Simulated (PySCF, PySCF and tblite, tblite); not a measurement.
# C₄H₈F₂Se: conformers and averaged spectra, part 2 of 4

PySCF and tblite. Atoms count from 0. The steps go on from the part before.

## Step 5: Shieldings, conformer 2: PBE0/pcSseg-1 in benzene

The job: settings as JSON, then the geometry in Å.

```
{"job": {"xc": "PBE0", "basis": "pcSseg-1", "solvent": "benzene", "kind": "nmr", "pop": false}, "charge": 0, "multiplicity": 1}
F     -2.724125    -0.245738     0.219484
C     -1.905443    -0.055333    -0.846288
F     -1.650506    -1.289763    -1.346031
C     -0.622992     0.644816    -0.430370
C      0.147856    -0.168895     0.607752
C      1.443219     0.504981     1.020725
Se     2.750706     0.683048    -0.453032
H     -2.477357     0.498707    -1.607043
H     -0.009795     0.786086    -1.322975
H     -0.886933     1.624181    -0.027693
H     -0.472834    -0.297721     1.498490
H      0.358228    -1.161111     0.200189
H      1.937681    -0.051111     1.817866
H      1.268321     1.527387     1.360605
H      2.839562    -0.736210    -0.713592
```

What it wrote:

```text
coarse grid: 58432 points
cycle   1  E = -2757.4479252762  dE = -3.007e-01  |g| = 9.288e-01  |ddm| = 3.397e+00
cycle   2  E = -2757.3964181656  dE =  5.151e-02  |g| = 9.876e-01  |ddm| = 8.629e-01
cycle   3  E = -2757.5305474743  dE = -1.341e-01  |g| = 1.739e-01  |ddm| = 5.799e-01
cycle   4  E = -2757.5349282167  dE = -4.381e-03  |g| = 3.618e-02  |ddm| = 1.046e-01
cycle   5  E = -2757.5351094210  dE = -1.812e-04  |g| = 8.635e-03  |ddm| = 2.736e-02
cycle   6  E = -2757.5351273466  dE = -1.793e-05  |g| = 1.317e-03  |ddm| = 7.822e-03
cycle   7  E = -2757.5351276055  dE = -2.588e-07  |g| = 4.380e-04  |ddm| = 1.278e-03
final grid: 124096 points
cycle   8  E = -2757.5351921926  dE = -3.641e-08  |g| = 5.345e-04  |ddm| = 1.755e-03
cycle   9  E = -2757.5351921600  dE =  3.266e-08  |g| = 6.778e-04  |ddm| = 1.004e-03
cycle  10  E = -2757.5351922437  dE = -8.370e-08  |g| = 5.095e-05  |ddm| = 5.413e-04
cycle  11  E = -2757.5351922443  dE = -5.798e-10  |g| = 8.256e-06  |ddm| = 4.674e-05
converged SCF energy = -2757.5351922443

GIAO shielding tensors (ppm)
atom      isotropic    diamagn.    paramagn.     s11        s22        s33       span
  0 F      316.586     474.055    -157.469    202.582    335.399    411.778    209.197
  1 C       64.251     236.048    -171.797     42.195     67.908     82.650     40.455
  2 F      319.577     475.166    -155.589    206.248    334.126    418.356    212.108
  3 C      149.448     250.506    -101.057    133.353    145.523    169.468     36.116
  4 C      160.041     248.143     -88.102    146.725    155.722    177.676     30.952
  5 C      155.104     245.358     -90.254    132.656    161.669    170.988     38.332
  6 Se    1871.141    2998.550   -1127.409   1495.016   1677.319   2441.089    946.073
  7 H       25.164      26.276      -1.112     22.681     23.357     29.454      6.773
  8 H       28.696      30.545      -1.849     23.151     29.804     33.133      9.982
  9 H       30.170      30.912      -0.741     25.960     29.391     35.160      9.200
 10 H       29.413      31.147      -1.734     22.952     29.233     36.053     13.100
 11 H       30.123      32.077      -1.955     24.865     30.849     34.654      9.788
 12 H       28.140      28.680      -0.540     20.206     28.025     36.188     15.981
 13 H       29.754      29.228       0.527     23.628     28.541     37.094     13.466
 14 H       30.105      29.810       0.295     21.020     26.351     42.945     21.925
```

It took 23 s on 1 thread of Arm Neoverse V1, shared host; peak memory 1.2 GiB.

In short: HOMO -6.58 eV, LUMO 0.34 eV; dipole 1.12 D.

## Step 6: Shieldings, conformer 3: PBE0/pcSseg-1 in benzene

The job: settings as JSON, then the geometry in Å.

```
{"job": {"xc": "PBE0", "basis": "pcSseg-1", "solvent": "benzene", "kind": "nmr", "pop": false}, "charge": 0, "multiplicity": 1}
F      2.558183     0.994537     1.243775
C      1.959816     0.567721     0.105384
F      1.965503     1.625330    -0.744098
C      0.542078     0.100987     0.383027
C     -0.117185    -0.448113    -0.878660
C     -1.548845    -0.893835    -0.634575
Se    -2.765112     0.577660    -0.121164
H      2.601659    -0.211765    -0.336196
H      0.583732    -0.661992     1.162208
H     -0.029159     0.952472     0.761641
H     -0.097432     0.319337    -1.656778
H      0.450405    -1.308898    -1.244247
H     -1.606514    -1.602761     0.193293
H     -1.969979    -1.359453    -1.526472
H     -2.531564     1.356762    -1.317305
```

What it wrote:

```text
coarse grid: 58432 points
cycle   1  E = -2757.4473943602  dE = -3.005e-01  |g| = 9.283e-01  |ddm| = 3.397e+00
cycle   2  E = -2757.3969682139  dE =  5.043e-02  |g| = 9.855e-01  |ddm| = 8.714e-01
cycle   3  E = -2757.5298861090  dE = -1.329e-01  |g| = 1.740e-01  |ddm| = 5.795e-01
cycle   4  E = -2757.5342106652  dE = -4.325e-03  |g| = 3.701e-02  |ddm| = 1.024e-01
cycle   5  E = -2757.5344003833  dE = -1.897e-04  |g| = 8.629e-03  |ddm| = 2.836e-02
cycle   6  E = -2757.5344183967  dE = -1.801e-05  |g| = 1.276e-03  |ddm| = 8.123e-03
cycle   7  E = -2757.5344186488  dE = -2.521e-07  |g| = 3.862e-04  |ddm| = 1.207e-03
final grid: 124096 points
cycle   8  E = -2757.5344824531  dE = -7.959e-08  |g| = 3.834e-04  |ddm| = 1.945e-03
cycle   9  E = -2757.5344824494  dE =  3.772e-09  |g| = 4.173e-04  |ddm| = 5.901e-04
cycle  10  E = -2757.5344824768  dE = -2.749e-08  |g| = 2.629e-05  |ddm| = 2.871e-04
cycle  11  E = -2757.5344824770  dE = -1.046e-10  |g| = 9.214e-06  |ddm| = 2.665e-05
converged SCF energy = -2757.5344824770

GIAO shielding tensors (ppm)
atom      isotropic    diamagn.    paramagn.     s11        s22        s33       span
  0 F      308.291     470.550    -162.259    204.380    336.501    383.994    179.614
  1 C       62.662     239.762    -177.100     42.148     68.552     77.285     35.137
  2 F      315.963     473.396    -157.433    226.631    338.887    382.370    155.739
  3 C      149.369     250.290    -100.921    126.706    151.115    170.286     43.580
  4 C      155.405     248.945     -93.540    146.082    149.114    171.019     24.938
  5 C      155.360     245.444     -90.084    133.635    161.487    170.959     37.324
  6 Se    1858.630    2998.555   -1139.925   1482.782   1664.483   2428.624    945.842
  7 H       25.471      27.723      -2.252     22.963     24.588     28.863      5.900
  8 H       30.210      31.318      -1.108     25.564     29.997     35.069      9.505
  9 H       28.550      30.424      -1.874     23.030     29.449     33.172     10.142
 10 H       30.326      31.943      -1.617     25.671     30.661     34.646      8.976
 11 H       29.748      31.107      -1.359     24.210     28.689     36.345     12.134
 12 H       29.732      29.317       0.415     23.726     28.368     37.102     13.376
 13 H       28.213      28.473      -0.261     20.317     28.022     36.299     15.982
 14 H       30.027      29.859       0.168     21.077     26.276     42.730     21.652
```

Wall time 22 s (1 thread of Arm Neoverse V1, shared host); peak memory 1.1 GiB.

In short: HOMO -6.59 eV, LUMO 0.31 eV; dipole 3.14 D.

## Step 7: Shieldings, conformer 4: PBE0/pcSseg-1 in benzene

The job: settings as JSON, then the geometry in Å.

```
{"job": {"xc": "PBE0", "basis": "pcSseg-1", "solvent": "benzene", "kind": "nmr", "pop": false}, "charge": 0, "multiplicity": 1}
F     -2.174556     1.323018     0.804160
C     -2.093649     0.457504    -0.236295
F     -3.262258    -0.229060    -0.246262
C     -0.917547    -0.488815    -0.063373
C      0.410250     0.263351    -0.134722
C      1.578977    -0.680749     0.088111
Se     3.320707     0.230833    -0.082418
H     -2.048005     1.054239    -1.160661
H     -1.022044    -0.984817     0.904194
H     -0.976838    -1.244755    -0.848205
H      0.509078     0.741791    -1.112129
H      0.420729     1.048320     0.625673
H      1.600779    -1.467935    -0.667806
H      1.543231    -1.142006     1.075891
H      3.106733     1.127073     1.031930
```

What it wrote:

```text
coarse grid: 58432 points
cycle   1  E = -2757.4476606206  dE = -3.053e-01  |g| = 9.272e-01  |ddm| = 3.403e+00
cycle   2  E = -2757.3969749448  dE =  5.069e-02  |g| = 9.855e-01  |ddm| = 8.702e-01
cycle   3  E = -2757.5298523503  dE = -1.329e-01  |g| = 1.739e-01  |ddm| = 5.847e-01
cycle   4  E = -2757.5342026461  dE = -4.350e-03  |g| = 3.618e-02  |ddm| = 1.046e-01
cycle   5  E = -2757.5343837223  dE = -1.811e-04  |g| = 8.840e-03  |ddm| = 2.803e-02
cycle   6  E = -2757.5344027098  dE = -1.899e-05  |g| = 1.168e-03  |ddm| = 8.499e-03
cycle   7  E = -2757.5344029545  dE = -2.447e-07  |g| = 3.176e-04  |ddm| = 1.172e-03
final grid: 124096 points
cycle   8  E = -2757.5345323582  dE = -8.857e-08  |g| = 2.834e-04  |ddm| = 1.853e-03
cycle   9  E = -2757.5345323578  dE =  3.729e-10  |g| = 2.963e-04  |ddm| = 4.510e-04
cycle  10  E = -2757.5345323732  dE = -1.542e-08  |g| = 2.876e-05  |ddm| = 2.112e-04
cycle  11  E = -2757.5345323734  dE = -1.464e-10  |g| = 9.280e-06  |ddm| = 3.037e-05
converged SCF energy = -2757.5345323734

GIAO shielding tensors (ppm)
atom      isotropic    diamagn.    paramagn.     s11        s22        s33       span
  0 F      315.639     473.836    -158.198    225.485    339.136    382.295    156.810
  1 C       63.013     241.104    -178.091     42.957     68.436     77.645     34.687
  2 F      307.512     469.241    -161.728    203.440    337.285    381.812    178.372
  3 C      146.504     250.125    -103.622    125.053    144.689    169.769     44.716
  4 C      151.552     249.951     -98.399    129.439    148.554    176.663     47.224
  5 C      157.043     245.449     -88.406    134.952    158.368    177.808     42.856
  6 Se    1808.261    2996.938   -1188.677   1418.890   1660.114   2345.779    926.888
  7 H       25.534      28.085      -2.551     23.137     25.121     28.345      5.208
  8 H       29.820      31.070      -1.250     25.889     30.194     33.378      7.489
  9 H       29.938      31.047      -1.110     25.297     30.326     34.190      8.893
 10 H       29.870      31.999      -2.129     24.654     31.846     33.108      8.455
 11 H       30.055      32.792      -2.737     23.940     32.110     34.116     10.176
 12 H       29.689      29.400       0.289     23.165     29.747     36.154     12.988
 13 H       28.731      29.683      -0.952     21.310     29.543     35.340     14.030
 14 H       29.637      29.160       0.477     20.532     26.603     41.775     21.242
```

Run time: 22 s. Hardware: 1 thread of Arm Neoverse V1, shared host; peak memory 1.1 GiB.

Key values: HOMO -6.59 eV, LUMO 0.29 eV; dipole 0.96 D.

## Step 8: Shieldings, conformer 5: PBE0/pcSseg-1 in benzene

The job: settings as JSON, then the geometry in Å.

```
{"job": {"xc": "PBE0", "basis": "pcSseg-1", "solvent": "benzene", "kind": "nmr", "pop": false}, "charge": 0, "multiplicity": 1}
F     -2.165128     0.563350    -2.027477
C     -1.866741    -0.029891    -0.845882
F     -2.607049     0.610892     0.093359
C     -0.383890     0.092667    -0.543314
C     -0.023448    -0.624247     0.754362
C      1.443568    -0.468431     1.117516
Se     2.682092    -1.377134    -0.129694
H     -2.222244    -1.070949    -0.894002
H      0.162956    -0.340563    -1.383892
H     -0.137498     1.154604    -0.472999
H     -0.622692    -0.212249     1.570586
H     -0.264950    -1.685996     0.662664
H      1.646335    -0.933418     2.083759
H      1.742169     0.579053     1.161628
H      2.612106    -0.373134    -1.168528
```

What it wrote:

```text
coarse grid: 58432 points
cycle   1  E = -2757.4480235143  dE = -3.031e-01  |g| = 9.279e-01  |ddm| = 3.391e+00
cycle   2  E = -2757.3976186814  dE =  5.040e-02  |g| = 9.851e-01  |ddm| = 8.674e-01
cycle   3  E = -2757.5303258111  dE = -1.327e-01  |g| = 1.741e-01  |ddm| = 5.804e-01
cycle   4  E = -2757.5346931231  dE = -4.367e-03  |g| = 3.683e-02  |ddm| = 1.059e-01
cycle   5  E = -2757.5348864691  dE = -1.933e-04  |g| = 8.632e-03  |ddm| = 2.790e-02
cycle   6  E = -2757.5349044108  dE = -1.794e-05  |g| = 1.320e-03  |ddm| = 8.185e-03
cycle   7  E = -2757.5349047201  dE = -3.093e-07  |g| = 3.634e-04  |ddm| = 1.352e-03
final grid: 124096 points
cycle   8  E = -2757.5348929152  dE = -9.500e-08  |g| = 4.116e-04  |ddm| = 2.194e-03
cycle   9  E = -2757.5348929046  dE =  1.054e-08  |g| = 5.086e-04  |ddm| = 7.495e-04
cycle  10  E = -2757.5348929426  dE = -3.802e-08  |g| = 4.559e-05  |ddm| = 3.708e-04
cycle  11  E = -2757.5348929430  dE = -3.970e-10  |g| = 1.105e-05  |ddm| = 4.177e-05
converged SCF energy = -2757.5348929430

GIAO shielding tensors (ppm)
atom      isotropic    diamagn.    paramagn.     s11        s22        s33       span
  0 F      307.742     470.594    -162.853    203.177    337.138    382.910    179.732
  1 C       62.098     239.783    -177.685     40.322     69.290     76.682     36.360
  2 F      313.649     473.282    -159.633    220.239    339.000    381.709    161.471
  3 C      149.085     250.917    -101.833    130.828    144.911    171.515     40.687
  4 C      155.579     248.852     -93.273    142.178    151.993    172.566     30.387
  5 C      156.126     245.125     -88.998    133.024    162.321    173.035     40.012
  6 Se    1867.658    2998.086   -1130.428   1512.342   1792.854   2297.778    785.436
  7 H       25.538      27.719      -2.181     23.517     24.686     28.410      4.893
  8 H       29.421      31.684      -2.263     23.467     30.821     33.975     10.508
  9 H       30.193      31.840      -1.647     26.182     30.332     34.065      7.884
 10 H       29.632      31.294      -1.662     23.469     29.368     36.060     12.591
 11 H       30.257      31.237      -0.980     25.669     30.030     35.071      9.402
 12 H       28.996      28.536       0.460     21.450     28.477     37.061     15.611
 13 H       28.917      29.495      -0.578     22.190     28.229     36.332     14.142
 14 H       29.528      29.635      -0.107     20.131     26.901     41.552     21.421
```

It took 23 s on 1 thread of Arm Neoverse V1, shared host; peak memory 1 GiB.

In short: HOMO -6.67 eV, LUMO 0.30 eV; dipole 1.30 D.

## Step 9: Shieldings, conformer 6: PBE0/pcSseg-1 in benzene

The job: settings as JSON, then the geometry in Å.

```
{"job": {"xc": "PBE0", "basis": "pcSseg-1", "solvent": "benzene", "kind": "nmr", "pop": false}, "charge": 0, "multiplicity": 1}
F     -3.225119     0.270513     0.459590
C     -2.033291     0.717594    -0.007328
F     -2.221487     0.989998    -1.321239
C     -0.955221    -0.336881     0.181086
C      0.416520     0.193855    -0.231824
C      1.485353    -0.869266    -0.047257
Se     3.269769    -0.243820    -0.609217
H     -1.812329     1.669932     0.500353
H     -0.955657    -0.630630     1.232415
H     -1.223295    -1.207145    -0.421955
H      0.385512     0.504547    -1.278301
H      0.664826     1.071702     0.371143
H      1.286545    -1.741953    -0.671344
H      1.560683    -1.190094     0.992854
H      3.352776     0.809637     0.379984
```

What it wrote:

```text
coarse grid: 58432 points
cycle   1  E = -2757.4471793893  dE = -3.051e-01  |g| = 9.278e-01  |ddm| = 3.402e+00
cycle   2  E = -2757.3961700262  dE =  5.101e-02  |g| = 9.871e-01  |ddm| = 8.760e-01
cycle   3  E = -2757.5297151759  dE = -1.335e-01  |g| = 1.741e-01  |ddm| = 5.875e-01
cycle   4  E = -2757.5340683238  dE = -4.353e-03  |g| = 3.624e-02  |ddm| = 1.043e-01
cycle   5  E = -2757.5342492594  dE = -1.809e-04  |g| = 8.842e-03  |ddm| = 2.797e-02
cycle   6  E = -2757.5342682544  dE = -1.900e-05  |g| = 1.178e-03  |ddm| = 8.507e-03
cycle   7  E = -2757.5342685067  dE = -2.523e-07  |g| = 3.170e-04  |ddm| = 1.197e-03
final grid: 124096 points
cycle   8  E = -2757.5343281758  dE = -3.605e-08  |g| = 3.085e-04  |ddm| = 1.294e-03
cycle   9  E = -2757.5343281731  dE =  2.727e-09  |g| = 3.419e-04  |ddm| = 4.835e-04
cycle  10  E = -2757.5343281931  dE = -2.008e-08  |g| = 3.323e-05  |ddm| = 2.341e-04
cycle  11  E = -2757.5343281933  dE = -1.755e-10  |g| = 7.240e-06  |ddm| = 2.936e-05
converged SCF energy = -2757.5343281933

GIAO shielding tensors (ppm)
atom      isotropic    diamagn.    paramagn.     s11        s22        s33       span
  0 F      306.700     469.320    -162.620    202.178    336.950    380.972    178.794
  1 C       62.841     241.770    -178.929     43.054     68.385     77.083     34.030
  2 F      314.699     473.100    -158.401    224.642    338.160    381.294    156.652
  3 C      146.396     250.101    -103.705    125.381    144.120    169.686     44.305
  4 C      151.467     249.876     -98.409    129.847    148.077    176.477     46.631
  5 C      157.016     245.420     -88.404    135.018    158.233    177.798     42.780
  6 Se    1805.182    2996.869   -1191.687   1416.479   1655.655   2343.411    926.931
  7 H       25.561      28.329      -2.768     23.156     25.206     28.320      5.164
  8 H       29.957      31.339      -1.382     25.224     30.522     34.125      8.901
  9 H       29.793      30.821      -1.028     25.947     30.063     33.369      7.421
 10 H       29.655      31.834      -2.179     23.880     31.767     33.318      9.439
 11 H       30.268      32.928      -2.661     24.717     32.634     33.452      8.735
 12 H       29.624      29.381       0.243     23.094     29.677     36.100     13.006
 13 H       28.790      29.692      -0.902     21.347     29.647     35.375     14.028
 14 H       29.680      29.135       0.545     20.600     26.621     41.820     21.220
```

It took 22 s on 1 thread of Arm Neoverse V1, shared host; peak memory 1.2 GiB.

Key values: HOMO -6.59 eV, LUMO 0.28 eV; dipole 2.12 D.

## Step 10: Couplings, conformer 1: B3LYP/6-31G*+pcJ-1

The job: settings as JSON, then the geometry in Å.

```
{"job": {"xc": "B3LYP", "basis": {"default": "6-31G*", "H": "pcJ-1", "F": "pcJ-1"}, "nuclei": ["H", "F", "P", "Si", "B"], "kind": "j"}, "charge": 0, "multiplicity": 1}
F     -2.607608     0.555474     0.691902
C     -1.940187     0.668197    -0.485106
F     -2.829416     0.340094    -1.453037
C     -0.739396    -0.259415    -0.516597
C      0.287770     0.126857     0.543505
C      1.517403    -0.763675     0.497380
Se     2.577429    -0.559512    -1.159530
H     -1.680567     1.730746    -0.615219
H     -1.090417    -1.280052    -0.349876
H     -0.296306    -0.203956    -1.513451
H      0.584025     1.170255     0.403046
H     -0.165104     0.039421     1.534619
H      1.242516    -1.819225     0.524157
H      2.188512    -0.553487     1.330681
H      2.946930     0.816270    -0.902819
```

What it wrote:

```text
coarse grid: 58432 points
cycle   1  E = -2758.1370338752  dE = -2.028e-01  |g| = 7.447e-01  |ddm| = 3.239e+00
cycle   2  E = -2758.0512729977  dE =  8.576e-02  |g| = 1.082e+00  |ddm| = 1.078e+00
cycle   3  E = -2758.2309396749  dE = -1.797e-01  |g| = 7.661e-02  |ddm| = 6.118e-01
cycle   4  E = -2758.2319709448  dE = -1.031e-03  |g| = 3.287e-02  |ddm| = 9.837e-02
cycle   5  E = -2758.2322184691  dE = -2.475e-04  |g| = 7.929e-03  |ddm| = 3.403e-02
cycle   6  E = -2758.2322309247  dE = -1.246e-05  |g| = 1.105e-03  |ddm| = 7.358e-03
cycle   7  E = -2758.2322311557  dE = -2.309e-07  |g| = 4.538e-04  |ddm| = 1.388e-03
final grid: 124096 points
cycle   8  E = -2758.2322347999  dE = -5.840e-08  |g| = 6.723e-04  |ddm| = 2.082e-03
cycle   9  E = -2758.2322347084  dE =  9.147e-08  |g| = 9.903e-04  |ddm| = 1.183e-03
cycle  10  E = -2758.2322348812  dE = -1.728e-07  |g| = 7.922e-05  |ddm| = 6.958e-04
cycle  11  E = -2758.2322348823  dE = -1.120e-09  |g| = 6.261e-06  |ddm| = 7.449e-05
cycle  12  E = -2758.2322348823  dE = -7.731e-12  |g| = 3.239e-06  |ddm| = 7.987e-06
converged SCF energy = -2758.2322348823

Indirect spin-spin couplings (Hz)
  i      j    bonds     total        FC       PSO       DSO        SD
  0 F    2 F    2    264.669    52.702   124.404    -0.564    88.128
  0 F    7 H    2     64.123    67.562     0.944    -0.790    -3.593
  0 F    8 H    3     12.811    12.583     0.401     0.195    -0.367
  0 F    9 H    3     33.711    35.829    -0.122    -1.842    -0.154
  0 F   10 H    4      0.560    -0.403     1.299    -0.097    -0.239
  0 F   11 H    4      1.715     1.130    -0.517     1.318    -0.216
  0 F   14 H    6     -0.180    -0.136     0.456    -0.474    -0.027
  2 F    7 H    2     61.598    65.020     1.008    -0.872    -3.558
  2 F    8 H    3      7.328     7.641    -0.061     0.101    -0.353
  2 F    9 H    3      3.602     2.379     1.308     0.318    -0.403
  2 F   10 H    4     -1.715    -1.457     0.520    -0.879     0.101
  2 F   11 H    4     -2.497    -1.453     0.249    -1.165    -0.129
  2 F   13 H    5      2.896     2.975     0.802    -0.964     0.084
  7 H    8 H    3      8.809     9.656     1.766    -2.613         -
  7 H    9 H    3      1.602     1.425     0.059     0.118         -
  7 H   10 H    4      0.510    -0.216    -1.351     2.077         -
  7 H   13 H    5     -0.210    -0.079     0.543    -0.674         -
  7 H   14 H    6      0.290     0.001    -0.210     0.500         -
  8 H    9 H    2    -13.945   -14.073     1.399    -1.272         -
  8 H   10 H    3     13.090    13.723     1.703    -2.336         -
  8 H   11 H    3      4.902     4.713    -0.025     0.213         -
  8 H   12 H    4      0.615    -0.300    -1.191     2.107         -
  8 H   13 H    4     -0.398    -0.166     0.834    -1.067         -
  8 H   14 H    5     -0.973    -0.040     0.666    -1.599         -
  9 H   10 H    3      3.641     3.248     0.093     0.300         -
  9 H   11 H    3     13.864    14.476     1.707    -2.318         -
  9 H   13 H    4     -0.949    -0.473     0.998    -1.473         -
  9 H   14 H    5     -0.253     0.175    -0.254    -0.174         -
 10 H   11 H    2    -13.928   -13.986     1.545    -1.487         -
 10 H   12 H    3     13.839    14.423     1.734    -2.317         -
 10 H   13 H    3      3.221     2.846     0.285     0.090         -
 10 H   14 H    4      1.293    -0.284    -1.081     2.657         -
 11 H   12 H    3      2.803     2.523     0.322    -0.042         -
 11 H   13 H    3      4.643     4.224     0.051     0.368         -
 11 H   14 H    4     -0.515    -0.328     0.632    -0.818         -
 12 H   13 H    2    -12.919   -13.415     1.883    -1.387         -
 12 H   14 H    3     10.921    13.389     1.406    -3.874         -
 13 H   14 H    3      4.673     4.194    -0.108     0.587         -
```

It took 52 s on 1 thread of Arm Neoverse V1, shared host; peak memory 1.1 GiB.

In short: HOMO -6.42 eV, LUMO -0.19 eV; dipole 2.14 D.

(Part 2 of 4 ends here.)
